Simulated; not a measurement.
# SiSe3: which structure is lowest, part 4 of 4

2 trial structures of SiSe3 are relaxed, then compared.

DFT PBE, scalar-relativistic, plane waves, PAW.

### Step 8. The relaxation (candidate B)

Contents of input.yaml:

```yaml
crystal:
  lattice:
    - [5.9625235773, 0.0, 0.0]
    - [-2.9812617886, 5.1636968886, 0.0]
    - [0.0, 0.0, 5.2096418]
  atoms:
    - { symbol: Si, position: [0.3333333333, 0.6666666667, 0.25] }
    - { symbol: Si, position: [0.6666666667, 0.3333333333, 0.75] }
    - { symbol: Se, position: [0.8224369198, 0.6448738395, 0.25] }
    - { symbol: Se, position: [0.1775630802, 0.8224369198, 0.75] }
    - { symbol: Se, position: [0.3551261605, 0.1775630802, 0.25] }
    - { symbol: Se, position: [0.1775630802, 0.3551261605, 0.75] }
    - { symbol: Se, position: [0.8224369198, 0.1775630802, 0.25] }
    - { symbol: Se, position: [0.6448738395, 0.8224369198, 0.75] }
basis:
  ecutwfc: 420
kpoints:
  mp_grid: { grid: [9, 9, 8] }
hamiltonian:
  xc: pbe
scf:
  occupations: { method: gaussian, width: 0.1 }
output:
  forces: true
  stress: true
  eigenvalues: true
relax:
  adjacent_minimum: "off"
  f_tol: 0.01
  max_steps: 80
  cell: { stress_tol: 0.05 }
```

Standard output:

```text
Warning: RAYON_NUM_THREADS=1 ignored (pool sized by the plan → 1); use --threads N
Engine: dft, x86_64-unknown-linux-gnu
Pseudopotentials: kind: paw
Pseudopotential: Si, paw, valence charge 4, recommended cutoff 420 eV (normal), Si.paw
Pseudopotential: Se, paw, valence charge 16, recommended cutoff 420 eV (normal), Se.paw
Functional definition: PBE
  parameter kappa = 0.804
  parameter beta = 0.06672455060314922
  exchange = pbe_x(kappa = kappa, mu = beta*pi^2/3)
  correlation = pbe_c(beta = beta)
Crystal: 8 atoms, lattice volume = 160.398 Å³
Basis set: ecut = 420 eV, 3137 PW (Γ), exchange–correlation on 80×80×72 points (8 copies of the dense FFT grid, shifted against one another)
Bands: 63, of which v1, the nominal top of the filled ones, is band 52 counted from 1 (51 counted from 0)
Symmetry: 24 space group operations
Space group: P63/mmc (ITA 194), of the structure as read, at distance tolerance 5.4e-5 Å
k-points: 60 of 648
Non-local potential: Si, projectors of the file, l = 0: 2, l = 1: 2, l = 2: 2
Non-local potential: Se, projectors of the file, l = 0: 2, l = 1: 2, l = 2: 3, l = 3: 1
PAW form: soft (Blöchl's): semilocal exchange-correlation on the pseudo side does not see the compensation charge
PAW one-centre angular grid: Si, 110 points (default); XC on 64 Gauss nodes
PAW one-centre angular grid: Se, 590 points (default); XC on 64 Gauss nodes
Initial density: superposition of atomic densities (neutral atoms: chi_scale 0, normalization atom), corrected by the library's trained network
Initial wavefunctions: pseudopotential atomic-orbital guess
Functional: x = pbe(κ = 0.804, μ = 0.2195149727645171), c = pbe(β = 0.06672455060314922)
SCF iter   1: F=—  HF=-34081.213142 eV  |F-HF|=—  |Δ(HF+E_count)|=         —  Δρ=2.63e-3  dr2=7.67e-3  ethr=1.77e-3  ⟨swp⟩=7.6  Hψ=14217  notcnv=0  defer=14
preconditioner: auto → Kerker (q_TF=auto, 2.538 Å⁻¹)  [metal: Δε(μ)=0.002 eV  Ē_g=8.669 eV  σ=0.100 eV  W_gap=0.01  n_scr=46 (ndim 8)  ℏωp=19.4 eV  f_vac=0.000  D(μ)=4.37/eV (n_scr^D=26)]
SCF iter   2: F=—  HF=-34081.212854 eV  |F-HF|=—  |Δ(HF+E_count)|=   2.88e-4  Δρ=1.59e-3  dr2=2.85e-3  ethr=7.38e-6  ⟨swp⟩=1.9  Hψ=4995  notcnv=0  defer=16
SCF iter   3: F=—  HF=-34081.214156 eV  |F-HF|=—  |Δ(HF+E_count)|=   1.30e-3  Δρ=2.84e-4  dr2=1.24e-4  ethr=2.74e-6  ⟨swp⟩=2.0  Hψ=4938  notcnv=0  defer=16
SCF iter   4: F=—  HF=-34081.214146 eV  |F-HF|=—  |Δ(HF+E_count)|=   1.01e-5  Δρ=1.36e-4  dr2=2.40e-5  ethr=1.19e-7  ⟨swp⟩=2.0  Hψ=6749  notcnv=0  defer=16
SCF iter   5: F=—  HF=-34081.214133 eV  |F-HF|=—  |Δ(HF+E_count)|=   1.31e-5  Δρ=5.50e-5  dr2=4.52e-6  ethr=2.31e-8  ⟨swp⟩=2.6  Hψ=6876  notcnv=0  defer=16
SCF iter   6: F=—  HF=-34081.214134 eV  |F-HF|=—  |Δ(HF+E_count)|=   9.50e-7  Δρ=1.08e-5  dr2=1.85e-7  ethr=4.35e-9  ⟨swp⟩=2.5  Hψ=5713  notcnv=0  defer=16
SCF iter   7: F=-34081.214134 eV  HF=-34081.214134 eV  |F-HF|=2.91e-10  |Δ(HF+E_count)|=   4.00e-8  Δρ=2.16e-6  dr2=1.16e-8  ethr=9.62e-11  ⟨swp⟩=8.1  Hψ=14317  notcnv=0
SCF 1 converged in 7 iterations: F = -34081.214134 eV  dr2 = 1.16e-8
relax step   1: F+E_penalty+E_count = -34081.21413423 eV  Δ(F+E_penalty+E_count) = +0.000e0 eV  max|allowed force component| = 5.649e-3 eV/Å  Δτ_max = 0.0000 Å  P = +0.836 GPa  Ω = 160.398 Å³  (7 SCF iters, dr2 threshold 1.00e-7 eV, accepted)
Crystal: 8 atoms, lattice volume = 164.423 Å³
Basis set: ecut = 420 eV, 3167 PW (Γ), exchange–correlation on 80×80×72 points (8 copies of the dense FFT grid, shifted against one another)
Initial density: handed on by an earlier stage of this run
Initial wavefunctions: those handed on with the density
iter 1 solved again at ethr=4.28e-6 eV; its pass at ethr=3.10e-3 eV (dr2=4.45e-3 eV) is discarded
SCF iter   1: F=—  HF=-34081.218259 eV  |F-HF|=—  |Δ(HF+E_count)|=         —  Δρ=9.34e-4  dr2=4.51e-3  ethr=4.28e-6  ⟨swp⟩=1.2  Hψ=16327  notcnv=0
preconditioner: auto → Kerker (q_TF=auto, 2.528 Å⁻¹)  [metal: Δε(μ)=0.008 eV  Ē_g=8.561 eV  σ=0.100 eV  W_gap=0.04  n_scr=46 (ndim 8)  ℏωp=19.2 eV  f_vac=0.000  D(μ)=4.33/eV (n_scr^D=26)]
SCF iter   2: F=—  HF=-34081.217690 eV  |F-HF|=—  |Δ(HF+E_count)|=   5.68e-4  Δρ=6.30e-4  dr2=2.31e-3  ethr=4.28e-6  ⟨swp⟩=1.0  Hψ=3780  notcnv=0
SCF iter   3: F=—  HF=-34081.217140 eV  |F-HF|=—  |Δ(HF+E_count)|=   5.50e-4  Δρ=1.19e-4  dr2=3.76e-5  ethr=2.23e-6  ⟨swp⟩=2.0  Hψ=4567  notcnv=0
SCF iter   4: F=—  HF=-34081.217105 eV  |F-HF|=—  |Δ(HF+E_count)|=   3.55e-5  Δρ=2.83e-5  dr2=3.41e-6  ethr=3.61e-8  ⟨swp⟩=2.0  Hψ=4753  notcnv=0
iter 5 did not close the SCF: its close was put off for the readings that it lacked (scf_convergence_deferred on its scf_iter line)
SCF iter   5: F=-34081.217105 eV  HF=-34081.217105 eV  |F-HF|=1.18e-7  |Δ(HF+E_count)|=   3.73e-7  Δρ=1.21e-5  dr2=4.97e-7  ethr=3.28e-9  ⟨swp⟩=2.0  Hψ=4917  notcnv=0
SCF iter   6: F=-34081.217105 eV  HF=-34081.217105 eV  |F-HF|=7.39e-8  |Δ(HF+E_count)|=   9.45e-8  Δρ=3.24e-6  dr2=2.71e-8  ethr=4.78e-10  ⟨swp⟩=2.9  Hψ=14869  notcnv=0
SCF 2 converged in 6 iterations: F = -34081.217105 eV  dr2 = 2.71e-8
relax step   2: F+E_penalty+E_count = -34081.21710494 eV  Δ(F+E_penalty+E_count) = -2.971e-3 eV  max|allowed force component| = 1.360e-2 eV/Å  Δτ_max = 0.0089 Å  P = -0.587 GPa  Ω = 164.423 Å³  energy of the carried Pulay correction = -2.978e-4 eV  (6 SCF iters, dr2 threshold 8.00e-7 eV, accepted)
Crystal: 8 atoms, lattice volume = 162.811 Å³
iter 1 solved again at ethr=6.26e-7 eV; its pass at ethr=3.10e-3 eV (dr2=6.51e-4 eV) is discarded
SCF iter   1: F=—  HF=-34081.220377 eV  |F-HF|=—  |Δ(HF+E_count)|=         —  Δρ=3.62e-4  dr2=6.96e-4  ethr=6.26e-7  ⟨swp⟩=2.0  Hψ=15920  notcnv=0
preconditioner: auto → Kerker (q_TF=auto, 2.532 Å⁻¹)  [metal: Δε(μ)=0.016 eV  Ē_g=8.598 eV  σ=0.100 eV  W_gap=0.09  n_scr=46 (ndim 8)  ℏωp=19.3 eV  f_vac=0.000  D(μ)=4.34/eV (n_scr^D=26)]
SCF iter   2: F=—  HF=-34081.220261 eV  |F-HF|=—  |Δ(HF+E_count)|=   1.16e-4  Δρ=2.46e-4  dr2=3.57e-4  ethr=6.26e-7  ⟨swp⟩=1.0  Hψ=3780  notcnv=0
SCF iter   3: F=—  HF=-34081.220176 eV  |F-HF|=—  |Δ(HF+E_count)|=   8.53e-5  Δρ=4.39e-5  dr2=6.15e-6  ethr=3.43e-7  ⟨swp⟩=2.0  Hψ=4551  notcnv=0
SCF iter   4: F=—  HF=-34081.220175 eV  |F-HF|=—  |Δ(HF+E_count)|=   5.88e-7  Δρ=1.54e-5  dr2=8.19e-7  ethr=5.91e-9  ⟨swp⟩=2.0  Hψ=6901  notcnv=0
iter 5 did not close the SCF: its close was put off for the readings that it lacked (scf_convergence_deferred on its scf_iter line)
SCF iter   5: F=-34081.220175 eV  HF=-34081.220175 eV  |F-HF|=1.31e-8  |Δ(HF+E_count)|=   1.88e-7  Δρ=7.65e-6  dr2=1.86e-7  ethr=7.87e-10  ⟨swp⟩=2.0  Hψ=6889  notcnv=0
SCF iter   6: F=-34081.220175 eV  HF=-34081.220175 eV  |F-HF|=4.38e-9  |Δ(HF+E_count)|=   3.37e-8  Δρ=2.77e-6  dr2=2.36e-8  ethr=1.78e-10  ⟨swp⟩=2.1  Hψ=11109  notcnv=0
SCF 3 converged in 6 iterations: F = -34081.220175 eV  dr2 = 2.36e-8
relax step   3: F+E_penalty+E_count = -34081.22017509 eV  Δ(F+E_penalty+E_count) = -3.070e-3 eV  max|allowed force component| = 4.201e-3 eV/Å  Δτ_max = 0.0027 Å  P = -0.024 GPa  Ω = 162.811 Å³  energy of the carried Pulay correction = -1.795e-4 eV  (6 SCF iters, dr2 threshold 8.00e-7 eV, accepted)
Basis set: ecut = 420 eV, 3167 PW (Γ), exchange–correlation on 90×90×72 points (8 copies of the dense FFT grid, shifted against one another)
Initial wavefunctions: pseudopotential atomic-orbital guess (no wavefunctions were taken with the density)
iter 1 solved again at ethr=1.22e-7 eV; its pass at ethr=3.10e-3 eV (dr2=1.27e-4 eV) is discarded
SCF iter   1: F=—  HF=-34081.217979 eV  |F-HF|=—  |Δ(HF+E_count)|=         —  Δρ=4.58e-4  dr2=7.16e-6  ethr=1.22e-7  ⟨swp⟩=3.0  Hψ=22748  notcnv=0
preconditioner: auto → Kerker (q_TF=auto, 2.532 Å⁻¹)  [metal: Δε(μ)=0.017 eV  Ē_g=8.601 eV  σ=0.100 eV  W_gap=0.10  n_scr=46 (ndim 8)  ℏωp=19.3 eV  f_vac=0.000  D(μ)=4.35/eV (n_scr^D=26)]
SCF iter   2: F=—  HF=-34081.219762 eV  |F-HF|=—  |Δ(HF+E_count)|=   1.78e-3  Δρ=2.32e-4  dr2=1.83e-6  ethr=6.88e-9  ⟨swp⟩=2.0  Hψ=4390  notcnv=0
SCF iter   3: F=—  HF=-34081.220351 eV  |F-HF|=—  |Δ(HF+E_count)|=   5.90e-4  Δρ=2.11e-6  dr2=1.83e-9  ethr=1.76e-9  ⟨swp⟩=1.6  Hψ=3874  notcnv=0
SCF iter   4: F=—  HF=-34081.220351 eV  |F-HF|=—  |Δ(HF+E_count)|=   3.97e-8  Δρ=5.56e-7  dr2=8.58e-10  ethr=1.76e-12  ⟨swp⟩=2.0  Hψ=6899  notcnv=0
SCF iter   5: F=—  HF=-34081.220351 eV  |F-HF|=—  |Δ(HF+E_count)|=  2.91e-10  Δρ=2.70e-7  dr2=2.63e-10  ethr=1.00e-12  ⟨swp⟩=2.7  Hψ=6995  notcnv=0
SCF iter   6: F=-34081.220351 eV  HF=-34081.220351 eV  |F-HF|=7.28e-12  |Δ(HF+E_count)|=  2.18e-11  Δρ=5.24e-8  dr2=1.14e-11  ethr=1.00e-12  ⟨swp⟩=3.3  Hψ=14329  notcnv=0
SCF 4 converged in 6 iterations: F = -34081.220351 eV  dr2 = 1.14e-11
relax step   4: F+E_penalty+E_count = -34081.22035146 eV  Δ(F+E_penalty+E_count) = -1.764e-4 eV  max|allowed force component| = 4.238e-3 eV/Å  Δτ_max = 0.0000 Å  P = -0.025 GPa  Ω = 162.811 Å³  stress off target by 2.53e-2 GPa  SCF on the basis re-selected at this cell (its energy is not comparable with the rows above)  (6 SCF iters)
basis re-selected at this cell: Δ(F+E_penalty+E_count) = -1.764e-4 eV, ΔP = -0.000 GPa vs the last step (what re-selecting the basis moved, of the pressure what is left beyond the Pulay correction that the steps carried, after the strain that the cell walked since its last selection, with what the two solves' SCF thresholds leave and, on support functions, any second-order correction that the steps lacked; it is no measure of the basis error at this ecutwfc). The dense FFT grid was sized anew with the basis: this SCF ran on 45×45×36 points, the steps before it on 40×40×36, so part of this shift can come from that change (see relax.cell in the input reference). This SCF's stress stands 2.53e-2 GPa from its target on what of the cell is left free (relax.cell.stress_tol is 5.00e-2 GPa) and its largest allowed force component is 4.24e-3 eV/Å (relax.f_tol is 1.00e-2 eV/Å): within both
SCF converged after 6 iterations
Free energy (F): -34081.220351 eV
Harris-Foulkes:  -34081.220351 eV  (|F-HF|=7.28e-12)
Internal energy: -34081.198598 eV  (E = F + TS)
E sigma→0 (E₀):  -34081.209475 eV
Entropy (-TS):   -0.021753 eV (-2.719 meV/atom)
Fermi energy:    10.101005 eV
--- Per-component energies (eV) ---
  E_band       = -2122.251194
  E_kinetic    = 773.897892
  E_local      = -13981.800529  (includes V_loc(G=0)·N_el)
  E_nonlocal   = -3513.263731
  E_hartree    = 6986.919255
  E_xc         = -730.415199
  E_vxc        = -675.480673  (∫ρ·V_xc dr)
  E_paw        = -12495.518034  (= ΣΔE_a)
  E_vpaw       = 1300.560777  (= ΣTr[D̂ρ^β])
  E_aug_tail   = -0.003561  (compensation charges beyond the density's cutoff)
  E_ewald      = -11121.014690
  E_smearing   = -0.021753  (= −TS)
  E_closure    = -0.000000  (closes the sum)
  Σ components = -34081.220351   (vs F -34081.220351, Δ=0.00e0)
--- Forces (eV/Å), atoms counted from 1 ---
  atom   1  Si     0.00000000     0.00000000    -0.00000000
  atom   2  Si    -0.00000000    -0.00000000     0.00000000
  atom   3  Se    -0.00000000    -0.00423765     0.00000000
  atom   4  Se     0.00366991    -0.00211883     0.00000000
  atom   5  Se     0.00366991     0.00211883     0.00000000
  atom   6  Se     0.00000000     0.00423765     0.00000000
  atom   7  Se    -0.00366991     0.00211883    -0.00000000
  atom   8  Se    -0.00366991    -0.00211883    -0.00000000
  max |Σ_I F_I| component: 3.47e-17 eV/Å
--- Stress (GPa, compression-positive) ---
       -0.024382       0.000000      -0.000000
        0.000000      -0.024382       0.000000
       -0.000000       0.000000      -0.025310
  P = ⅓ Tr σ = -0.0247 GPa (-0.247 kbar)
--- Band table (eV; the first three rows and the last of 60) ---
  k-point 0: bands = ["-38.3013", "-38.2999", "-38.2930", "-38.2930", "-38.2927", "-38.2927", "-38.2840", "-38.2840", "-38.2835", "-38.2835", "-38.2727", "-38.2722", "-38.2498", "-38.2469", "-38.2439", "-38.2439", "-38.2423", "-38.2423", "-38.2001", "-38.2001", "-38.1992", "-38.1970", "-38.1970", "-38.1957", "-38.1956", "-38.1937", "-38.1913", "-38.1913", "-38.1910", "-38.1910", "-5.6471", "-3.6919", "-2.5518", "-2.5518", "-1.8127", "-1.8127", "2.5128", "3.0578", "3.5536", "4.5673", "4.5673", "4.9098", "5.6154", "5.6154", "6.0443", "7.2529", "7.2529", "7.6261", "8.8863", "8.8863", "9.7964", "10.7218", "10.7218", "11.4701", "11.8281", "12.0863", "12.0863", "13.8425", "14.4719", "14.4719", "14.8456", "14.8456", "15.9879"]
  k-point 1: bands = ["-38.3013", "-38.3000", "-38.2930", "-38.2930", "-38.2927", "-38.2927", "-38.2840", "-38.2840", "-38.2835", "-38.2835", "-38.2727", "-38.2722", "-38.2497", "-38.2470", "-38.2438", "-38.2438", "-38.2424", "-38.2424", "-38.2000", "-38.2000", "-38.1990", "-38.1972", "-38.1972", "-38.1957", "-38.1956", "-38.1939", "-38.1913", "-38.1913", "-38.1909", "-38.1909", "-5.5889", "-3.7886", "-2.5188", "-2.5188", "-1.8317", "-1.8317", "2.3094", "3.1291", "4.0585", "4.4277", "4.4277", "4.5368", "5.3896", "5.3896", "5.8590", "7.5667", "7.5667", "8.1094", "9.1575", "9.1575", "9.8552", "10.7986", "10.7986", "11.7210", "11.7492", "12.0420", "12.0420", "13.2065", "14.4628", "14.4628", "14.8294", "14.8294", "16.0718"]
  k-point 2: bands = ["-38.3011", "-38.3001", "-38.2930", "-38.2930", "-38.2927", "-38.2927", "-38.2840", "-38.2840", "-38.2836", "-38.2836", "-38.2726", "-38.2722", "-38.2494", "-38.2473", "-38.2437", "-38.2437", "-38.2426", "-38.2426", "-38.1998", "-38.1998", "-38.1984", "-38.1977", "-38.1977", "-38.1956", "-38.1956", "-38.1945", "-38.1911", "-38.1911", "-38.1908", "-38.1908", "-5.4179", "-4.0514", "-2.4254", "-2.4254", "-1.8916", "-1.8916", "2.1586", "3.3401", "3.8300", "4.1903", "4.1903", "4.9164", "4.9188", "4.9188", "5.5851", "8.3045", "8.3045", "9.0662", "9.6808", "9.6808", "10.0279", "11.0239", "11.0239", "11.4363", "11.9071", "11.9082", "11.9082", "12.3815", "14.4555", "14.4555", "14.8018", "14.8018", "16.1544"]
  k-point 59: bands = ["-38.2987", "-38.2987", "-38.2921", "-38.2921", "-38.2914", "-38.2914", "-38.2852", "-38.2852", "-38.2838", "-38.2838", "-38.2750", "-38.2750", "-38.2476", "-38.2476", "-38.2439", "-38.2439", "-38.2431", "-38.2431", "-38.1992", "-38.1992", "-38.1983", "-38.1983", "-38.1972", "-38.1972", "-38.1943", "-38.1943", "-38.1919", "-38.1919", "-38.1908", "-38.1908", "-4.2017", "-4.2017", "-3.1438", "-3.1438", "-2.3900", "-2.3900", "1.9544", "1.9544", "5.2458", "5.2458", "5.9199", "5.9199", "7.3008", "7.3008", "7.3300", "7.3300", "8.3093", "8.3093", "8.8410", "8.8410", "9.5745", "9.5745", "10.3228", "10.3228", "10.4708", "10.4708", "11.3956", "11.3956", "12.2023", "12.2023", "12.2499", "12.2499", "18.0506"]
--- Relaxed structure (3 steps of the walk, 3 accepted, 1 SCFs on fresh bases) ---
  F+E_penalty+E_count = -34081.22035146 eV   max|allowed force component| = 4.238e-3 eV/Å   (the final SCF, on the basis selected at the relaxed cell)
  cell:  # Å, volume = 162.8113 Å³
    - [5.989512674031022, -2.8998162080797376e-11, 0.0]
    - [-2.994756336990398, 5.187070132014228, 0.0]
    - [0.0, 0.0, 5.240477157509519]
  atoms:
    - { symbol: Si, position: [0.3333333333333334, 0.6666666666666669, 0.25] }
    - { symbol: Si, position: [0.6666666666666667, 0.3333333333333333, 0.75] }
    - { symbol: Se, position: [0.8218361575140121, 0.6436723150280246, 0.25] }
    - { symbol: Se, position: [0.17816384248598788, 0.8218361575140125, 0.75] }
    - { symbol: Se, position: [0.3563276849719754, 0.1781638424859877, 0.25] }
    - { symbol: Se, position: [0.17816384248598777, 0.3563276849719755, 0.75] }
    - { symbol: Se, position: [0.8218361575140123, 0.17816384248598774, 0.25] }
    - { symbol: Se, position: [0.6436723150280246, 0.8218361575140122, 0.75] }
```

It took 1.7 min on 1 thread of an x86-64 CPU, shared host; peak memory 0.86 GiB.

Relaxation path:

```
step  energy from step 1 (eV/cell)  largest force component (eV/Å)  pressure (GPa)  volume (Å³)
   1                        0.0000                          0.0056            0.84       160.40
   2                       -0.0030                          0.0136           -0.59       164.42
   3                       -0.0060                          0.0042           -0.02       162.81
   4                       -0.0062                          0.0042           -0.02       162.81
```

Step 1 is the start. Step 4 repeats the geometry before it on a plane-wave basis chosen anew for that cell, so its energy need not be comparable with the rows above.

|  | before | after | change |
| --- | --- | --- | --- |
| a (Å) | 5.963 | 5.990 | +0.5 % |
| b (Å) | 5.963 | 5.990 | +0.5 % |
| c (Å) | 5.210 | 5.240 | +0.6 % |
| volume (Å³/atom) | 20.05 | 20.35 | +1.5 % |
| shortest distance (Å) | 2.786 | 2.788 | +0.1 % |
| space group (0.01 Å) | P6_3/mmc | P6_3/mmc | same |

Forces and stress were held to the start's 24 operations: a distortion of lower symmetry was not tested.

### Step 9. Ranking

This closing draws on all 4 parts.

Formation energies count from the elements, computed with the same settings in runs not shown here.

```
candidate                                   start  space group at the end  atoms  volume (Å³/atom)  energy above the lowest (meV/atom)  gap on the mesh (eV)  formation energy (eV/atom)
        B  Ni3Sn (D0_19) type (P6_3/mmc, No. 194)                P6_3/mmc      8             20.35                                 0.0                  0.00                      +0.611
        A      Cu3Au (L1_2) type (Pm-3m, No. 221)                   Pm-3m      4             20.06                                86.2                  0.00                      +0.697
```

**Reading.** The lowest is B, in P6_3/mmc; A follows 86 meV/atom higher. Other structures, not tried here, may lie lower. The lowest formation energy here, +0.61 eV/atom, is positive, so the elements lie lower than the structures tried; another structure of the compound can lie lower. Spin polarisation is off in the runs that give these values; a magnetic solution could lie lower.
